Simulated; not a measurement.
I need energies of removing a hydrogen of C2HAlF2, SMILES C#[C][Al]([F])[F]. Use the program, Python API. Level of theory (for the species named): Hartree-Fock, def2-TZVP basis, multiplicity 1.

```xyz
6

C    -0.9994    0.6601    1.4268
C    -0.3970    0.2517    0.5079
Al    0.6278   -0.4693   -0.9643
F     0.6998   -2.2277   -1.2970
F     1.7336    0.6048   -1.9292
H    -1.6227    1.1164    2.2094
```

The script, `run_bde.py`:
```python
"""X-H bond energies of C2HAlF2 without relaxation."""

from dataclasses import dataclass

import dft as az


@dataclass(frozen=True)
class Options:
    basis: str = "def2-TZVP"
    functional: str = "hf"


cfg = Options()


def single_point(molecule, charge=0, unpaired=0):
    calc = molecule.calculation().basis(gaussian=cfg.basis).functional(cfg.functional)
    if charge:
        calc = calc.charge(charge)
    if unpaired:
        calc = calc.spin("collinear", total=unpaired)
    return calc.run(threads=1).report["free_energy_ev"]

def without(molecule, index):
    rest = az.Crystal.molecule()
    for i, site in enumerate(molecule.cartesian_sites):
        if i != index:
            rest = rest.atom(site.symbol, site.position_ang)
    return rest

c2half2 = (
    az.Crystal.molecule()
    .atom("C", [-0.9994, 0.6601, 1.4268])
    .atom("C", [-0.397, 0.2517, 0.5079])
    .atom("Al", [0.6278, -0.4693, -0.9643])
    .atom("F", [0.6998, -2.2277, -1.297])
    .atom("F", [1.7336, 0.6048, -1.9292])
    .atom("H", [-1.6227, 1.1164, 2.2094])
)

whole = single_point(c2half2, 0)
hydrogen = single_point(az.Crystal.molecule().atom("H", (0, 0, 0)), 0, 1)
print(f"E(molecule) = {whole:.5f} eV, E(H) = {hydrogen:.5f} eV")
for index in [5]:
    radical = single_point(without(c2half2, index), 0, 1)
    print(f"H{index}: homolysis {23.060548 * (radical + hydrogen - whole):.1f} kcal/mol")
    anion = single_point(without(c2half2, index), -1)
    print(f"H{index}: loss of a proton {23.060548 * (anion - whole):.1f} kcal/mol")
```

```console
$ python run_bde.py
E(molecule) = -14077.03397 eV, E(H) = -13.60052 eV
H5: homolysis 107.5 kcal/mol
H5: loss of a proton 369.9 kcal/mol
```

What to keep in mind:
- Total energies depend on the basis set; only differences at equal settings carry meaning.
- The geometry is a force-field or estimated start, not a minimum of this method, and the basis set is short of its limit. All parts are taken at fixed geometry, without zero-point energy.
- The expectation value of S² is noticeably off S(S+1) in at least one run, so that state is spin-contaminated.
- Hartree-Fock leaves correlation out, so bond, atomisation and ionisation energies come out well too low.
- Anions want diffuse functions, which this basis lacks.
- Timing: 13 s on 1 thread of Arm Neoverse V1, with other jobs on the host, peak memory 0.41 GiB.
